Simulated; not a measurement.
**FH4N2OTa: reading failed and doubtful runs**

3 inputs were typed for FH4N2OTa. Each is run as it stands; the log then has to tell whether the result can be used.

Computed with an electronic-structure code, Gaussian basis. Level: the settings change from run to run.

### Step 1. The geometry

An earlier PBE0-D4 in a triple-zeta def2 set relaxation fixed the geometry. Ta takes a core potential in def2 sets; no spin-orbit term is included.

SMILES `[NH]=[Ta]([NH2])([OH])[F]`, 9 atoms, charge 0, spin multiplicity 1.

Atoms are counted from 1 here; the program's logs count them from 0.

Bond lengths: N1–Ta2 1.765 Å, N1–H6 1.005 Å, Ta2–N3 1.976 Å, Ta2–O4 1.909 Å, Ta2–F5 1.898 Å, N3–H7 1.007 Å, N3–H8 1.011 Å, O4–H9 0.956 Å. Angles: Ta2–N1–H6 173.0°, N1–Ta2–N3 104.2°, N1–Ta2–O4 111.5°, N1–Ta2–F5 111.9°, N3–Ta2–O4 110.0°, N3–Ta2–F5 110.8°, O4–Ta2–F5 108.5°, Ta2–N3–H7 125.8°, Ta2–N3–H8 123.7°, H7–N3–H8 110.5°, Ta2–O4–H9 131.7°.

### Step 2. Try 1

Input file in.yaml:

```yaml
crystal:
  periodic: [true, true, true]
  atoms:
    - {symbol: N, position_ang: [0.435933, 1.352637, -0.961793]}
    - {symbol: Ta, position_ang: [-0.057934, 0.322484, 0.384091]}
    - {symbol: N, position_ang: [0.882765, -1.383978, 0.058373]}
    - {symbol: O, position_ang: [-1.945335, 0.035626, 0.389809]}
    - {symbol: F, position_ang: [0.444744, 1.058586, 2.059254]}
    - {symbol: H, position_ang: [0.700895, 2.034461, -1.651414]}
    - {symbol: H, position_ang: [1.527604, -1.567080, -0.693387]}
    - {symbol: H, position_ang: [0.733862, -2.219418, 0.607282]}
    - {symbol: H, position_ang: [-2.634232, 0.320381, -0.209215]}
basis:
  gaussian: {orbitals: def2-mTZVP}
hamiltonian: {xc: {name: SVWN5}}
scf: {lower_state_search: off}
```

Run with:

```console
$ dft run in.yaml --threads 4 --pin off --events-out ev --progress --plain --max-ram 10444MiB
```

Log:

```text
Error: YAML parse error: error: line 2 column 3: crystal: missing field `lattice` (a structure is typed as `lattice` and `atoms`, a molecule's as `atoms` in Å alone, or read from a run's directory, `checkpoint`)
 --> <input>:2:3
  |
1 | crystal:
2 |   periodic: [true, true, true]
  |   ^ crystal: missing field `lattice` (a structure is typed as `lattice` and `atoms`, a molecule's as `atoms` in Å alone, or read from a run's directory, `checkpoint`)
3 |   atoms:
4 |     - {symbol: N, position_ang: [0.435933, 1.352637, -0.961793]}
  |
```

Wall time 0.05 s (4 threads of Arm Neoverse N1, shared host).

**Diagnosis.** The program refused the input. The molecule is marked periodic without a cell. To mend it, set periodic to false, or give a lattice.

### Step 3. Try 2

Input file in.yaml:

```yaml
crystal:
  periodic: [false, false, false]
  atoms:
    - {symbol: N, position_ang: [0.435933, 1.352637, -0.961793]}
    - {symbol: Ta, position_ang: [-0.057934, 0.322484, 0.384091]}
    - {symbol: N, position_ang: [0.882765, -1.383978, 0.058373]}
    - {symbol: O, position_ang: [-1.945335, 0.035626, 0.389809]}
    - {symbol: F, position_ang: [0.444744, 1.058586, 2.059254]}
    - {symbol: H, position_ang: [0.700895, 2.034461, -1.651414]}
    - {symbol: H, position_ang: [1.527604, -1.567080, -0.693387]}
    - {symbol: H, position_ang: [0.733862, -2.219418, 0.607282]}
    - {symbol: H, position_ang: [-2.634232, 0.320381, -0.209215]}
basis:
  gaussian: {orbitals: def2-SVPD}
magnetization: {spin_polarized: true, initial_magnetization: 3}
hamiltonian: {xc: {name: PBE-QIDH}, pseudopotentials: {relativity: none}}
output: {forces: true}
```

Same command.

Log:

```text
Error: a molecule whose nuclei and cores have a total charge of 48 cannot have a net charge of 0 together with 3 unpaired electrons
```

It took 0.05 s on 4 threads of Arm Neoverse N1, shared host.

**Diagnosis.** Refused before any calculation. The number of unpaired electrons doesn't fit the electron count. Fix: make charge and initial_magnetization agree: an even electron count takes an even number of unpaired electrons.

### Step 4. Try 3

Input file in.yaml:

```yaml
crystal:
  periodic: [false, false, false]
  atoms:
    - {symbol: N, position_ang: [0.435933, 1.352637, -0.961793]}
    - {symbol: Ta, position_ang: [-0.057934, 0.322484, 0.384091]}
    - {symbol: N, position_ang: [0.882765, -1.383978, 0.058373]}
    - {symbol: O, position_ang: [-1.945335, 0.035626, 0.389809]}
    - {symbol: F, position_ang: [0.444744, 1.058586, 2.059254]}
    - {symbol: H, position_ang: [0.700895, 2.034461, -1.651414]}
    - {symbol: H, position_ang: [1.527604, -1.567080, -0.693387]}
    - {symbol: H, position_ang: [0.733862, -2.219418, 0.607282]}
    - {symbol: H, position_ang: [-2.634232, 0.320381, -0.209215]}
basis:
  gaussian: {orbitals: LANL2DZ, fitting: {mean_field: def2-universal-jkfit}}
hamiltonian: {xc: {name: r2SCAN0}}
accuracy: high
```

The command is unchanged.

Log:

```text
Error: <dir> can't be read: No such file or directory (os error 2)
```

Wall time 0.05 s (4 threads of Arm Neoverse N1, shared host).

**Diagnosis.** The program refused the input before any cycle. The line that matters: «<dir> can't be read: No such file or directory (os error 2)» The basis set isn't in the library under that name. Remedy: choose a basis that the program's library holds for every element.

### Step 5. Summary

| try | level | ended | cause | time |
| --- | --- | --- | --- | --- |
| 1 | SVWN5/def2-mTZVP | refused | the molecule is marked periodic without a cell | 0.05 s |
| 2 | PBE-QIDH/def2-SVPD | refused | the number of unpaired electrons doesn't fit the electron count | 0.05 s |
| 3 | r2SCAN0/LANL2DZ | refused | the basis set isn't in the library under that name | 0.05 s |

**Reading.** 3 refused. A refusal costs next to no computing time.
